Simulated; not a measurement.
**MnB4: further runs on the relaxed cell**

One table from this session's results is given with a row withheld; the runs are named, their logs left out.

Computed with an electronic-structure code (DFT PBEsol, scalar-relativistic, plane waves, PAW, unless a step's input says otherwise).

1 further run of the same task is left out (set aside as unsound or not needed).

### The starting structure

Symmetry: P2_1/c, No. 14, monoclinic system. The conventional cell has a = 5.384 Å, b = 5.331 Å, c = 5.420 Å, α = 90.00°, β = 114.60°, γ = 90.00°. Mn (site symmetry 1) has 12 B at 1.99 to 2.29 Å in its first shell of neighbours. B (site symmetry 1) has 4 B at 1.69 to 1.84 Å and 3 Mn at 2.02 to 2.20 Å in its first shell of neighbours. B (site symmetry 1) has 4 B at 1.72 to 1.87 Å and 3 Mn at 1.99 to 2.07 Å in its first shell of neighbours. B (site symmetry 1) has 5 B at 1.72 to 2.05 Å and 3 Mn at 2.10 to 2.18 Å in its first shell of neighbours. B (site symmetry 1) has 5 B at 1.69 to 2.05 Å and 3 Mn at 2.13 to 2.29 Å in its first shell of neighbours.

As a file:

```xyz
20
Lattice="5.3841 0.0000 0.0097 0.0000 5.3314 0.0000 -2.2648 0.0000 4.9242" Properties=species:S:1:pos:R:3 pbc="T T T"
Mn    0.8286    0.0028    1.3697
Mn    3.4231    2.6685    1.1021
Mn    2.2907    5.3285    3.5642
Mn   -0.3038    2.6629    3.8318
B     4.4124    4.3657    0.6163
B    -0.1608    1.7000    1.8555
B    -1.2932    0.9656    4.3176
B     3.2800    3.6313    3.0784
B     0.5173    4.3375    3.1487
B     1.4695    1.6718    4.2473
B     2.6019    0.9939    1.7852
B     1.6497    3.6596    0.6866
B     2.8789    4.6389    1.5999
B     1.3727    1.9732    0.8719
B     0.2403    0.6925    3.3340
B     1.7465    3.3582    4.0620
B    -1.0336    4.6386    4.1533
B     3.0204    1.9729    3.2427
B     4.1529    0.6928    0.7806
B     0.0988    3.3584    1.6912
```

It goes back to an entry of the Materials Project.

It is the result of an earlier relaxation at this level (volume 7.07 Å³/atom; gap on the mesh: none (metal)).

The first run:

input.yaml reads:

```yaml
crystal:
  lattice:
    - [5.3297137714, 0.0, 0.0095934567]
    - [0.0, 5.2775095335, 0.0]
    - [-2.2419565215, 0.0, 4.8744511346]
  atoms:
    - { symbol: Mn, position: [0.270680796, 0.0005287257, 0.2776193926] }
    - { symbol: Mn, position: [0.729319204, 0.5005287257, 0.2223806074] }
    - { symbol: Mn, position: [0.729319204, 0.9994712743, 0.7223806074] }
    - { symbol: Mn, position: [0.270680796, 0.4994712743, 0.7776193926] }
    - { symbol: B, position: [0.8714600849, 0.818873818, 0.1234488651] }
    - { symbol: B, position: [0.1285399151, 0.318873818, 0.3765511349] }
    - { symbol: B, position: [0.1285399151, 0.181126182, 0.8765511349] }
    - { symbol: B, position: [0.8714600849, 0.681126182, 0.6234488651] }
    - { symbol: B, position: [0.3647627096, 0.8135805889, 0.6387226276] }
    - { symbol: B, position: [0.6352372904, 0.3135805889, 0.8612773724] }
    - { symbol: B, position: [0.6352372904, 0.1864194111, 0.3612773724] }
    - { symbol: B, position: [0.3647627096, 0.6864194111, 0.1387226276] }
    - { symbol: B, position: [0.6708283697, 0.8701130773, 0.3235851781] }
    - { symbol: B, position: [0.3291716303, 0.3701130773, 0.1764148219] }
    - { symbol: B, position: [0.3291716303, 0.1298869227, 0.6764148219] }
    - { symbol: B, position: [0.6708283697, 0.6298869227, 0.8235851781] }
    - { symbol: B, position: [0.162689413, 0.8700607265, 0.8431203529] }
    - { symbol: B, position: [0.837310587, 0.3700607265, 0.6568796471] }
    - { symbol: B, position: [0.837310587, 0.1299392735, 0.1568796471] }
    - { symbol: B, position: [0.162689413, 0.6299392735, 0.3431203529] }
basis:
  ecutwfc: 420
kpoints:
  mp_grid: { grid: [8, 8, 8] }
hamiltonian:
  xc: pbesol
scf:
  occupations: { method: gaussian, width: 0.1 }
output:
  forces: true
  stress: true
  eigenvalues: true
relax:
  adjacent_minimum: "off"
  f_tol: 0.01
  max_steps: 30
  cell: { stress_tol: 0.1, fix: [volume] }
```

Run with:

```console
dft run input.yaml --threads 8 --pin off --max-ram 22528MiB --backend cpu --events-out ev --progress --plain --runs-dir out
```

Among the steps run: Point at V/V0 = 0.97; Point at V/V0 = 1.03; Point at V/V0 = 0.94; Point at V/V0 = 1.06; Volume × 0.91; The cell scaled to 1.10 of its volume; Point at V/V0 = 0.88.

One of the session's tables, all rows but one given; the rest of the session is left out.

It belongs to the step «Fit of the equation of state». 

```
volume (Å³/atom)  energy above the lowest point (meV/atom)  pressure (GPa)
           6.224                                     110.8           46.49
           6.437                                      59.0           32.12
           6.649                                      24.8           19.76
           6.861                                       5.9            9.13
           7.073                                       0.0           -0.01
           7.285                                         ?               ?
           7.498                                      20.3          -14.57
           7.781                                      52.8          -21.98
```

Estimate the missing values for volume (Å³/atom) = 7.285.

Worked estimate for «energy above the lowest point (meV/atom)». A straight line through the neighbours (7.073, 0.0) and (7.498, 20.3) gives 0.0 + (20.3 − 0.0) × (7.285 − 7.073) / (7.498 − 7.073) = 10.1; a parabola fitted to 4 rows on both sides gives 5.5.

**Answer.** energy above the lowest point (meV/atom): 5.3; pressure (GPa): -7.86. In «energy above the lowest point (meV/atom)» the line misses by +4.8 and the parabola by +0.2.

Caveats from the session: The final runs have no spin polarisation, so a magnetic state may lie lower.

Wall time of the runs with 20 atoms in the input, where recorded: PBEsol fixed-volume relaxation (7 runs), 59 s to 1.9 min each on 8 threads of Intel Xeon Platinum 8488C (Sapphire Rapids); PBEsol cell relaxation, 5.1 min on 8 threads of AMD EPYC (Zen 3). The times give a sense of scale, and aren't a controlled comparison. The hosts were shared with other jobs. The program was a development build.
